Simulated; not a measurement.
# Si5Te: what a guessed cell relaxes into, part 3 of 4

Where does this trial cell of Si5Te go when cell and atoms are let free, and does the end survive a random kick?

DFT PBE, scalar-relativistic, plane waves, PAW.

**4. Full relaxation**

The end of the coarse run is made exact in the group found at a tolerance of 0.06 Å and reduced to its primitive cell.

input.yaml

```yaml
crystal:
  lattice:
    - [3.0391165447, 0.0, 0.0]
    - [0.0, 3.0391165447, 0.0]
    - [0.0, 0.0, 11.6809215431]
  atoms:
    - { symbol: Si, position: [0.5, 0.5, 0.3580936553] }
    - { symbol: Si, position: [0.5, 0.5, 0.6419063447] }
    - { symbol: Si, position: [0.0, 0.0, 0.2317291753] }
    - { symbol: Si, position: [0.0, 0.0, 0.7682708247] }
    - { symbol: Si, position: [0.0, 0.0, 0.5] }
    - { symbol: Te, position: [0.5, 0.5, 0.0] }
basis:
  ecutwfc: 420
kpoints:
  mp_grid: { grid: [12, 12, 4] }
hamiltonian:
  xc: pbe
scf:
  occupations: { method: gaussian, width: 0.1 }
output:
  forces: true
  stress: true
  eigenvalues: true
  write_density: true
  write_potential: true
  elf: true
  volumetric_format: npy
relax:
  adjacent_minimum: "off"
  f_tol: 0.01
  max_steps: 80
  cell: { stress_tol: 0.05 }
```

Launch:

```console
> dft run input.yaml --threads 1 --pin off --max-ram 2560MiB --backend cpu --events-out ev --progress --plain --runs-dir out
```

Output:

```text
Warning: RAYON_NUM_THREADS=1 ignored (pool sized by the plan → 1); use --threads N
[... 9 set-up lines as earlier in the session ...]
Crystal: 6 atoms, lattice volume = 107.888 Å³
Basis set: ecut = 420 eV, 2087 PW (Γ), exchange–correlation on 48×48×160 points (8 copies of the dense FFT grid, shifted against one another)
Bands: 24, of which v1, the nominal top of the filled ones, is band 18 counted from 1 (17 counted from 0)
[... 1 set-up line as earlier in the session ...]
Space group: P4/mmm (ITA 123), of the structure as read, at distance tolerance 4.8e-5 Å
k-points: 84 of 576
[... 8 set-up lines as earlier in the session ...]
SCF iter   1: F=—  HF=-10155.616497 eV  |F-HF|=—  |Δ(HF+E_count)|=         —  Δρ=2.26e-3  dr2=4.28e-2  ethr=1.77e-3  ⟨swp⟩=6.8  Hψ=10757  notcnv=0
preconditioner: auto → Kerker (q_TF=auto, 2.272 Å⁻¹)  [metal: Δε(μ)=0.012 eV  Ē_g=7.690 eV  σ=0.100 eV  W_gap=0.07  n_scr=20 (ndim 8)  ℏωp=18.2 eV  f_vac=0.000  D(μ)=3.28/eV (n_scr^D=28)]
SCF iter   2: F=—  HF=-10155.614085 eV  |F-HF|=—  |Δ(HF+E_count)|=   2.41e-3  Δρ=1.31e-3  dr2=1.55e-2  ethr=1.19e-4  ⟨swp⟩=1.0  Hψ=2692  notcnv=0  defer=1
SCF iter   3: F=—  HF=-10155.613298 eV  |F-HF|=—  |Δ(HF+E_count)|=   7.87e-4  Δρ=2.94e-4  dr2=2.47e-4  ethr=4.31e-5  ⟨swp⟩=1.4  Hψ=1951  notcnv=0  defer=1
SCF iter   4: F=—  HF=-10155.613291 eV  |F-HF|=—  |Δ(HF+E_count)|=   7.85e-6  Δρ=9.30e-5  dr2=1.03e-4  ethr=6.86e-7  ⟨swp⟩=2.4  Hψ=3158  notcnv=0  defer=1
SCF iter   5: F=—  HF=-10155.613286 eV  |F-HF|=—  |Δ(HF+E_count)|=   4.24e-6  Δρ=3.97e-5  dr2=2.40e-5  ethr=2.87e-7  ⟨swp⟩=1.0  Hψ=1903  notcnv=0  defer=1
SCF iter   6: F=—  HF=-10155.613229 eV  |F-HF|=—  |Δ(HF+E_count)|=   5.76e-5  Δρ=1.82e-5  dr2=6.01e-6  ethr=6.68e-8  ⟨swp⟩=1.0  Hψ=1913  notcnv=0  defer=1
SCF iter   7: F=—  HF=-10155.613228 eV  |F-HF|=—  |Δ(HF+E_count)|=   3.78e-7  Δρ=4.94e-6  dr2=3.33e-7  ethr=1.67e-8  ⟨swp⟩=1.1  Hψ=1914  notcnv=0  defer=1
SCF iter   8: F=-10155.613228 eV  HF=-10155.613228 eV  |F-HF|=1.35e-9  |Δ(HF+E_count)|=   2.29e-8  Δρ=6.01e-7  dr2=1.68e-9  ethr=2.78e-10  ⟨swp⟩=11.3  Hψ=13101  notcnv=0
the search or the solves at the SCF's close seem to have found levels that the self-consistency loop had missed (the run counts 1). By its estimate they hold under 1e-12 electrons; where the run keeps them, the occupations were computed again with them
SCF 1 converged in 8 iterations: F = -10155.613228 eV  dr2 = 1.68e-9
relax step   1: F+E_penalty+E_count = -10155.61322823 eV  Δ(F+E_penalty+E_count) = +0.000e0 eV  max|allowed force component| = 1.874e-1 eV/Å  Δτ_max = 0.0000 Å  P = -0.031 GPa  Ω = 107.888 Å³  (8 SCF iters, dr2 threshold 1.00e-7 eV, accepted)
Crystal: 6 atoms, lattice volume = 108.303 Å³
Basis set: ecut = 420 eV, 2143 PW (Γ), exchange–correlation on 48×48×160 points (8 copies of the dense FFT grid, shifted against one another)
[... 2 set-up lines as earlier in the session ...]
iter 1 solved again at ethr=1.08e-4 eV; its pass at ethr=3.10e-3 eV (dr2=3.90e-2 eV) is discarded
SCF iter   1: F=—  HF=-10155.643765 eV  |F-HF|=—  |Δ(HF+E_count)|=         —  Δρ=2.27e-3  dr2=3.95e-2  ethr=1.08e-4  ⟨swp⟩=1.0  Hψ=12099  notcnv=0
preconditioner: auto → Kerker (q_TF=auto, 2.271 Å⁻¹)  [metal: Δε(μ)=0.018 eV  Ē_g=7.646 eV  σ=0.100 eV  W_gap=0.10  n_scr=20 (ndim 8)  ℏωp=18.2 eV  f_vac=0.000  D(μ)=3.15/eV (n_scr^D=20)]
SCF iter   2: F=—  HF=-10155.641301 eV  |F-HF|=—  |Δ(HF+E_count)|=   2.46e-3  Δρ=1.23e-3  dr2=9.94e-3  ethr=1.08e-4  ⟨swp⟩=1.0  Hψ=2016  notcnv=0
SCF iter   3: F=—  HF=-10155.640506 eV  |F-HF|=—  |Δ(HF+E_count)|=   7.95e-4  Δρ=2.03e-4  dr2=8.09e-5  ethr=2.76e-5  ⟨swp⟩=1.6  Hψ=2193  notcnv=0
SCF iter   4: F=—  HF=-10155.640490 eV  |F-HF|=—  |Δ(HF+E_count)|=   1.56e-5  Δρ=3.81e-5  dr2=2.12e-6  ethr=2.25e-7  ⟨swp⟩=2.1  Hψ=2682  notcnv=0
SCF iter   5: F=-10155.640490 eV  HF=-10155.640490 eV  |F-HF|=3.56e-7  |Δ(HF+E_count)|=   1.16e-7  Δρ=1.05e-5  dr2=4.04e-7  ethr=1.67e-9  ⟨swp⟩=11.4  Hψ=16080  notcnv=0
SCF 2 converged in 5 iterations: F = -10155.640490 eV  dr2 = 4.04e-7
relax step   2: F+E_penalty+E_count = -10155.64048955 eV  Δ(F+E_penalty+E_count) = -2.726e-2 eV  max|allowed force component| = 1.057e-2 eV/Å  Δτ_max = 0.0415 Å  P = -0.286 GPa  Ω = 108.303 Å³  energy of the carried Pulay correction = -6.758e-5 eV  (5 SCF iters, dr2 threshold 6.00e-7 eV, accepted)
Crystal: 6 atoms, lattice volume = 107.837 Å³
Basis set: ecut = 420 eV, 2109 PW (Γ), exchange–correlation on 48×48×160 points (8 copies of the dense FFT grid, shifted against one another)
iter 1 solved again at ethr=2.89e-4 eV; its pass at ethr=3.10e-3 eV (dr2=1.04e-1 eV) is discarded
SCF iter   1: F=—  HF=-10155.671333 eV  |F-HF|=—  |Δ(HF+E_count)|=         —  Δρ=2.59e-3  dr2=1.04e-1  ethr=2.89e-4  ⟨swp⟩=1.0  Hψ=12836  notcnv=0
preconditioner: auto → Kerker (q_TF=auto, 2.272 Å⁻¹)  [metal: Δε(μ)=0.010 eV  Ē_g=7.639 eV  σ=0.100 eV  W_gap=0.05  n_scr=20 (ndim 8)  ℏωp=18.2 eV  f_vac=0.000  D(μ)=3.85/eV (n_scr^D=28)]
SCF iter   2: F=—  HF=-10155.666662 eV  |F-HF|=—  |Δ(HF+E_count)|=   4.67e-3  Δρ=1.25e-3  dr2=2.32e-2  ethr=2.89e-4  ⟨swp⟩=1.0  Hψ=2016  notcnv=0
SCF iter   3: F=—  HF=-10155.665300 eV  |F-HF|=—  |Δ(HF+E_count)|=   1.36e-3  Δρ=2.73e-4  dr2=2.66e-4  ethr=6.45e-5  ⟨swp⟩=1.2  Hψ=2055  notcnv=0
SCF iter   4: F=—  HF=-10155.665292 eV  |F-HF|=—  |Δ(HF+E_count)|=   7.60e-6  Δρ=9.91e-5  dr2=1.46e-5  ethr=7.39e-7  ⟨swp⟩=1.4  Hψ=2150  notcnv=0
SCF iter   5: F=—  HF=-10155.665291 eV  |F-HF|=—  |Δ(HF+E_count)|=   1.44e-6  Δρ=2.55e-5  dr2=1.31e-6  ethr=4.05e-8  ⟨swp⟩=2.1  Hψ=3404  notcnv=0
SCF iter   6: F=-10155.665290 eV  HF=-10155.665290 eV  |F-HF|=3.75e-8  |Δ(HF+E_count)|=   5.81e-8  Δρ=4.71e-6  dr2=6.60e-8  ethr=1.67e-9  ⟨swp⟩=10.4  Hψ=15154  notcnv=0
the search or the solves at the SCF's close seem to have found levels that the self-consistency loop had missed (the run counts 1). By its estimate they hold under 1e-12 electrons; where the run keeps them, the occupations were computed again with them
SCF 3 converged in 6 iterations: F = -10155.665290 eV  dr2 = 6.60e-8
relax step   3: F+E_penalty+E_count = -10155.66529045 eV  Δ(F+E_penalty+E_count) = -2.480e-2 eV  max|allowed force component| = 1.054e-1 eV/Å  Δτ_max = 0.0093 Å  P = -0.230 GPa  Ω = 107.837 Å³  energy of the carried Pulay correction = +8.228e-6 eV  (6 SCF iters, dr2 threshold 6.00e-7 eV, accepted)
[... from here on, the SCF cycles and remarks between the steps are left out ...]
relax step   4: F+E_penalty+E_count = -10155.85744909 eV  Δ(F+E_penalty+E_count) = -1.922e-1 eV  max|allowed force component| = 1.835e-1 eV/Å  Δτ_max = 0.0531 Å  P = -0.310 GPa  Ω = 107.338 Å³  energy of the carried Pulay correction = +8.977e-5 eV  (6 SCF iters, dr2 threshold 6.00e-7 eV, accepted)
relax step   5: F+E_penalty+E_count = -10156.07771156 eV  Δ(F+E_penalty+E_count) = -2.203e-1 eV  max|allowed force component| = 2.300e-1 eV/Å  Δτ_max = 0.0569 Å  P = +0.520 GPa  Ω = 105.970 Å³  energy of the carried Pulay correction = +3.152e-4 eV  (7 SCF iters, dr2 threshold 6.00e-7 eV, accepted)
relax step   6: F+E_penalty+E_count = -10156.06082903 eV  Δ(F+E_penalty+E_count) = +1.688e-2 eV  max|allowed force component| = 4.900e-1 eV/Å  Δτ_max = 0.0817 Å  P = +2.184 GPa  Ω = 105.475 Å³  energy of the carried Pulay correction = +3.975e-4 eV  (6 SCF iters, dr2 threshold 6.00e-7 eV, rejected (line search))
relax step   7: F+E_penalty+E_count = -10156.15766101 eV  Δ(F+E_penalty+E_count) = -7.995e-2 eV  max|allowed force component| = 2.504e-1 eV/Å  Δτ_max = 0.0506 Å  P = -1.121 GPa  Ω = 109.142 Å³  energy of the carried Pulay correction = -2.032e-4 eV  (10 SCF iters, accepted)
relax step   8: F+E_penalty+E_count = -10156.16300938 eV  Δ(F+E_penalty+E_count) = -5.348e-3 eV  max|allowed force component| = 1.925e-1 eV/Å  Δτ_max = 0.0770 Å  P = +0.299 GPa  Ω = 108.740 Å³  energy of the carried Pulay correction = -1.383e-4 eV  (5 SCF iters, dr2 threshold 6.00e-7 eV, accepted)
relax step   9: F+E_penalty+E_count = -10156.16465694 eV  Δ(F+E_penalty+E_count) = -1.648e-3 eV  max|allowed force component| = 1.550e-1 eV/Å  Δτ_max = 0.0533 Å  P = +0.116 GPa  Ω = 108.143 Å³  energy of the carried Pulay correction = -4.149e-5 eV  (5 SCF iters, dr2 threshold 6.00e-7 eV, accepted)
relax step  10: F+E_penalty+E_count = -10156.16933808 eV  Δ(F+E_penalty+E_count) = -4.681e-3 eV  max|allowed force component| = 1.211e-2 eV/Å  Δτ_max = 0.0330 Å  P = -0.088 GPa  Ω = 108.786 Å³  energy of the carried Pulay correction = -1.458e-4 eV  (5 SCF iters, dr2 threshold 6.00e-7 eV, accepted)
relax step  11: F+E_penalty+E_count = -10156.16914610 eV  Δ(F+E_penalty+E_count) = +1.920e-4 eV  max|allowed force component| = 5.239e-2 eV/Å  Δτ_max = 0.0063 Å  P = +0.167 GPa  Ω = 108.272 Å³  energy of the carried Pulay correction = -6.247e-5 eV  (5 SCF iters, dr2 threshold 6.00e-7 eV, rejected (line search))
relax step  12: F+E_penalty+E_count = -10156.17006464 eV  Δ(F+E_penalty+E_count) = -7.266e-4 eV  max|allowed force component| = 3.838e-3 eV/Å  Δτ_max = 0.0062 Å  P = -0.027 GPa  Ω = 108.554 Å³  energy of the carried Pulay correction = -1.083e-4 eV  (8 SCF iters, accepted)
Basis set: ecut = 420 eV, 2145 PW (Γ), exchange–correlation on 48×48×144 points (8 copies of the dense FFT grid, shifted against one another)
[... 1 set-up line as earlier in the session ...]
iter 1 solved again at ethr=1.75e-6 eV; its pass at ethr=3.10e-3 eV (dr2=6.30e-4 eV) is discarded
SCF iter   1: F=—  HF=-10156.173580 eV  |F-HF|=—  |Δ(HF+E_count)|=         —  Δρ=2.19e-4  dr2=2.34e-6  ethr=1.75e-6  ⟨swp⟩=2.3  Hψ=14761  notcnv=0
eigensolver tolerance schedule: the retry pair's looser diagonalisation over-reported the residual by 268.39 of it (diagonalisation noise at 0.18 of the residual, at the tolerance the schedule requests for it); recorded, not acted on — ethr = c·dr2/N_el stays at c = 1.0e-1
preconditioner: auto → Kerker (q_TF=auto, 2.270 Å⁻¹)  [metal: Δε(μ)=0.046 eV  Ē_g=7.570 eV  σ=0.100 eV  W_gap=0.25  n_scr=18 (ndim 8)  ℏωp=18.2 eV  f_vac=0.000  D(μ)=1.15/eV (n_scr^D=4)]
SCF iter   2: F=—  HF=-10156.173837 eV  |F-HF|=—  |Δ(HF+E_count)|=   2.57e-4  Δρ=1.13e-4  dr2=6.13e-7  ethr=6.49e-9  ⟨swp⟩=2.5  Hψ=3453  notcnv=0
SCF iter   3: F=—  HF=-10156.173907 eV  |F-HF|=—  |Δ(HF+E_count)|=   6.98e-5  Δρ=2.91e-6  dr2=3.78e-9  ethr=1.70e-9  ⟨swp⟩=2.0  Hψ=3110  notcnv=0
SCF iter   4: F=—  HF=-10156.173907 eV  |F-HF|=—  |Δ(HF+E_count)|=   4.77e-9  Δρ=1.16e-6  dr2=5.31e-10  ethr=1.05e-11  ⟨swp⟩=2.1  Hψ=3445  notcnv=0
SCF iter   5: F=-10156.173907 eV  HF=-10156.173907 eV  |F-HF|=2.00e-11  |Δ(HF+E_count)|=   4.96e-9  Δρ=1.16e-7  dr2=3.51e-11  ethr=1.00e-12  ⟨swp⟩=4.3  Hψ=10347  notcnv=0
SCF 13 converged in 5 iterations: F = -10156.173907 eV  dr2 = 3.51e-11
relax step  13: F+E_penalty+E_count = -10156.17390681 eV  Δ(F+E_penalty+E_count) = -3.842e-3 eV  max|allowed force component| = 3.353e-3 eV/Å  Δτ_max = 0.0000 Å  P = +0.015 GPa  Ω = 108.554 Å³  stress off target by 4.73e-2 GPa  SCF on the basis re-selected at this cell (its energy is not comparable with the rows above)  (5 SCF iters)
basis re-selected at this cell: Δ(F+E_penalty+E_count) = -3.842e-3 eV, ΔP = +0.042 GPa vs the last step (what re-selecting the basis moved, of the pressure what is left beyond the Pulay correction that the steps carried, after the strain that the cell walked since its last selection, with what the two solves' SCF thresholds leave and, on support functions, any second-order correction that the steps lacked; it is no measure of the basis error at this ecutwfc). The dense FFT grid was sized anew with the basis: this SCF ran on 24×24×72 points, the steps before it on 24×24×80, so part of this shift can come from that change (see relax.cell in the input reference). This SCF's stress stands 4.73e-2 GPa from its target on what of the cell is left free (relax.cell.stress_tol is 5.00e-2 GPa) and its largest allowed force component is 3.35e-3 eV/Å (relax.f_tol is 1.00e-2 eV/Å): within both
SCF converged after 5 iterations
Free energy (F): -10156.173907 eV
Harris-Foulkes:  -10156.173907 eV  (|F-HF|=2.00e-11)
Internal energy: -10156.168141 eV  (E = F + TS)
E sigma→0 (E₀):  -10156.171024 eV
Entropy (-TS):   -0.005765 eV (-0.961 meV/atom)
Fermi energy:    9.683581 eV
--- Per-component energies (eV) ---
  E_band       = -164.409113
  E_kinetic    = 382.046347
  E_local      = -1691.605443  (includes V_loc(G=0)·N_el)
  E_nonlocal   = -182.646604
  E_hartree    = 1028.815287
  E_xc         = -402.571590
  E_vxc        = -340.821624  (∫ρ·V_xc dr)
  E_paw        = -7222.861976  (= ΣΔE_a)
  E_vpaw       = -389.012298  (= ΣTr[D̂ρ^β])
  E_aug_tail   = -0.000135  (compensation charges beyond the density's cutoff)
  E_ewald      = -2067.344028
  E_smearing   = -0.005765  (= −TS)
  E_closure    = -0.000000  (closes the sum)
  Σ components = -10156.173907   (vs F -10156.173907, Δ=0.00e0)
--- Forces (eV/Å), atoms counted from 1 ---
  atom   1  Si    -0.00000000    -0.00000000    -0.00267409
  atom   2  Si     0.00000000     0.00000000     0.00267409
  atom   3  Si    -0.00000000    -0.00000000    -0.00335282
  atom   4  Si     0.00000000     0.00000000     0.00335282
  atom   5  Si     0.00000000     0.00000000     0.00000000
  atom   6  Te    -0.00000000     0.00000000     0.00000000
  max |Σ_I F_I| component: 4.34e-19 eV/Å
--- Stress (GPa, compression-positive) ---
        0.045830       0.000000      -0.000000
        0.000000       0.045830      -0.000000
       -0.000000      -0.000000      -0.047269
  P = ⅓ Tr σ = 0.0148 GPa (0.148 kbar)
--- Band table (eV; the first three rows and the last of 84) ---
  k-point 0: bands = ["-27.4989", "-27.4589", "-27.3719", "-27.3719", "-27.3582", "-4.3716", "-2.8681", "-2.5371", "1.5006", "3.5143", "7.6632", "7.6632", "8.5102", "8.9031", "9.1352", "9.2290", "9.2290", "10.4329", "10.7850", "10.7850", "11.3962", "13.0468", "13.0867", "13.0867"]
  k-point 1: bands = ["-27.4989", "-27.4589", "-27.3719", "-27.3719", "-27.3582", "-4.3441", "-3.1423", "-2.1956", "1.1006", "4.2035", "7.3157", "7.6712", "7.6712", "8.5205", "9.1705", "9.1705", "10.2981", "10.7784", "10.9511", "10.9511", "11.4021", "12.8265", "12.8265", "13.0080"]
  k-point 2: bands = ["-27.4989", "-27.4589", "-27.3719", "-27.3719", "-27.3582", "-4.3130", "-3.3011", "-1.9580", "0.7749", "5.2645", "6.0211", "7.6795", "7.6795", "8.5224", "9.1173", "9.1173", "10.3346", "11.1457", "11.1457", "11.4080", "11.7511", "12.5544", "12.5544", "12.9231"]
  k-point 83: bands = ["-27.4810", "-27.4345", "-27.3822", "-27.3822", "-27.3351", "0.3347", "1.2072", "2.1240", "2.8157", "2.8952", "2.8952", "4.3400", "4.3400", "4.3953", "6.2074", "6.2074", "6.2078", "7.1389", "7.8717", "7.8717", "8.0152", "10.2988", "12.2607", "12.5508"]
--- Relaxed structure (12 steps of the walk, 10 accepted, 1 SCFs on fresh bases) ---
  F+E_penalty+E_count = -10156.17390681 eV   max|allowed force component| = 3.353e-3 eV/Å   (the final SCF, on the basis selected at the relaxed cell)
  cell:  # Å, volume = 108.5545 Å³
    - [3.2945309783421863, -2.4590115233843696e-33, 1.6444641345461037e-32]
    - [1.4754069140306218e-33, 3.2945309783421863, 1.2909810497767941e-33]
    - [5.918859969735642e-32, 4.96191841749859e-33, 10.001393933459866]
  atoms:
    - { symbol: Si, position: [0.5, 0.5, 0.362120053192565] }
    - { symbol: Si, position: [0.5, 0.5, 0.637879946807435] }
    - { symbol: Si, position: [-9.988670235337013e-35, -3.9782453393379133e-35, 0.25363833421368903] }
    - { symbol: Si, position: [-3.680369290624888e-33, -1.0315382846439832e-34, 0.7463616657863108] }
    - { symbol: Si, position: [-1.4749819386709727e-33, 3.116687565952128e-34, 0.5000000000000001] }
    - { symbol: Te, position: [0.5, 0.5, -1.2375760690741622e-20] }
```

It took 6.7 min on 1 thread of AMD EPYC (Zen 3), shared host; peak memory 0.52 GiB.

Relaxation path:

```
step  energy from step 1 (eV/cell)  largest force component (eV/Å)  pressure (GPa)  volume (Å³)
   1                        0.0000                          0.1874           -0.03       107.89
   2                       -0.0273                          0.0106           -0.29       108.30
   3                       -0.0521                          0.1054           -0.23       107.84
   4                       -0.2442                          0.1835           -0.31       107.34
   5                       -0.4645                          0.2300            0.52       105.97
   6                       -0.4476                          0.4900            2.18       105.48
   7                       -0.5444                          0.2504           -1.12       109.14
   8                       -0.5498                          0.1925            0.30       108.74
   9                       -0.5514                          0.1550            0.12       108.14
  10                       -0.5561                          0.0121           -0.09       108.79
  11                       -0.5559                          0.0524            0.17       108.27
  12                       -0.5568                          0.0038           -0.03       108.55
  13                       -0.5607                          0.0034            0.01       108.55
```

Step 1 is the start. Step 13 repeats the geometry before it on a plane-wave basis chosen anew for that cell, so its energy need not be comparable with the rows above. Steps 6, 11 were tried and not accepted.

|  | before | after | change |
| --- | --- | --- | --- |
| a (Å) | 3.039 | 3.295 | +8.4 % |
| b (Å) | 3.039 | 3.295 | +8.4 % |
| c (Å) | 11.681 | 10.001 | -14.4 % |
| volume (Å³/atom) | 17.98 | 18.09 | +0.6 % |
| shortest distance (Å) | 2.607 | 2.464 | -5.5 % |
| space group (0.01 Å) | P4/mmm | P4/mmm | same |

The run keeps the 16 symmetry operations of the start, so it could not have lowered the symmetry.

Density in a lattice plane of the grid's cell (edges 3.29 and 10.00 Å, at 0.500 of the third edge), which holds Si and Te.

Ten even steps from ' ' (0.07 e/Å³) to '@' (16.33 e/Å³):
```
      ..--..    
                
                
                
                
                
                
                
                
                
                
                
                
                
                
                
                
                
      ..--..    
      ++@@++    
```
Columns run along the first of these edges and rows up along the second, over one cell in 8 and 20 even steps from the bottom left corner. Atoms in the plane (fractional): Si at (0.50, 0.36), Si at (0.50, 0.64), Te at (0.50, 1.00).

ELF in the same plane.

Ten even steps from ' ' (0.09) to '@' (0.67):
```
--####--..--####
..==%%%%%%%%%%==
    ::++**++::  
......      ....
::--++******++--
::++@@@@**@@@@++
..==@@++##++@@==
  --%%++==++%%--
..--**@@@@@@**--
..::==**##**==::
..--**@@@@@@**--
  --%%++==++%%--
..==@@++##++@@==
::++@@@@**@@@@++
::--++******++--
......      ....
    ::++**++::  
..==%%%%%%%%%%==
--####--..--####
++##**  ..  **##
```
Columns run along the first of these edges and rows up along the second, over one cell in 8 and 20 even steps from the bottom left corner. Atoms in the plane (fractional): Si at (0.50, 0.36), Si at (0.50, 0.64), Te at (0.50, 1.00).

Both are smooth fields of the valence electrons: close to the nuclei they are not physical.

Maxima of ELF outside the ion cores: 0.86 beside Si, off the lines to its neighbours, 1.0 Å from Si; 0.79 on the Si–Si line, 1.0 Å from Si; 0.65 in the shell around Si, 0.9 Å from Si.

**5. Kick test: the unmoved cell on a coarse mesh**

input.yaml

```yaml
crystal:
  lattice:
    - [0.0, -3.2945309783, 0.0]
    - [-6.5890619567, 0.0, 0.0]
    - [0.0, 0.0, -10.0013939335]
  atoms:
    - { symbol: Si, position: [0.5, 0.75, 0.6378799468] }
    - { symbol: Si, position: [0.5, 0.25, 0.6378799468] }
    - { symbol: Si, position: [0.5, 0.75, 0.3621200532] }
    - { symbol: Si, position: [0.5, 0.25, 0.3621200532] }
    - { symbol: Si, position: [0.0, 0.5, 0.7463616658] }
    - { symbol: Si, position: [0.0, 0.0, 0.7463616658] }
    - { symbol: Si, position: [0.0, 0.5, 0.2536383342] }
    - { symbol: Si, position: [0.0, 0.0, 0.2536383342] }
    - { symbol: Si, position: [1.0, 0.5, 0.5] }
    - { symbol: Si, position: [1.0, 1.0, 0.5] }
    - { symbol: Te, position: [0.5, 0.75, 1.0] }
    - { symbol: Te, position: [0.5, 0.25, 1.0] }
basis:
  ecutwfc: 420
kpoints:
  mp_grid: { grid: [6, 4, 2] }
hamiltonian:
  xc: pbe
scf:
  occupations: { method: gaussian, width: 0.2 }
  lower_state_search: "off"
output:
  forces: true
  stress: true
  eigenvalues: true
```

Launch:

```console
> dft run input.yaml --threads 1 --pin off --max-ram 2560MiB --backend cpu --events-out ev --progress --plain --runs-dir out
```

Output (excerpt; [...] marks lines left out):

```text
Warning: RAYON_NUM_THREADS=1 ignored (pool sized by the plan → 1); use --threads N
[...]
[... 4 set-up lines as earlier in the session ...]
[...]
Crystal: 12 atoms, lattice volume = 217.109 Å³
[...]
  atom   5  Si     0.00000000    -0.00000000    -0.19943361
  atom   6  Si     0.00000000    -0.00000000    -0.19943361
  atom   7  Si    -0.00000000     0.00000000     0.19943361
  atom   8  Si    -0.00000000     0.00000000     0.19943361
[...]
--- Stress (GPa, compression-positive) ---
       -1.066147       0.000000       0.000000
        0.000000       0.332985       0.000000
        0.000000       0.000000       0.682531
  P = ⅓ Tr σ = -0.0169 GPa (-0.169 kbar)
--- Band table (eV; the first three rows and the last of 24) ---
[...]
```

It took 40 s on 1 thread of AMD EPYC (Zen 3), shared host; peak memory 0.55 GiB.

The cell holds 12 atoms, 2 times the relaxed one.

(Part 3 of 4 ends here.)
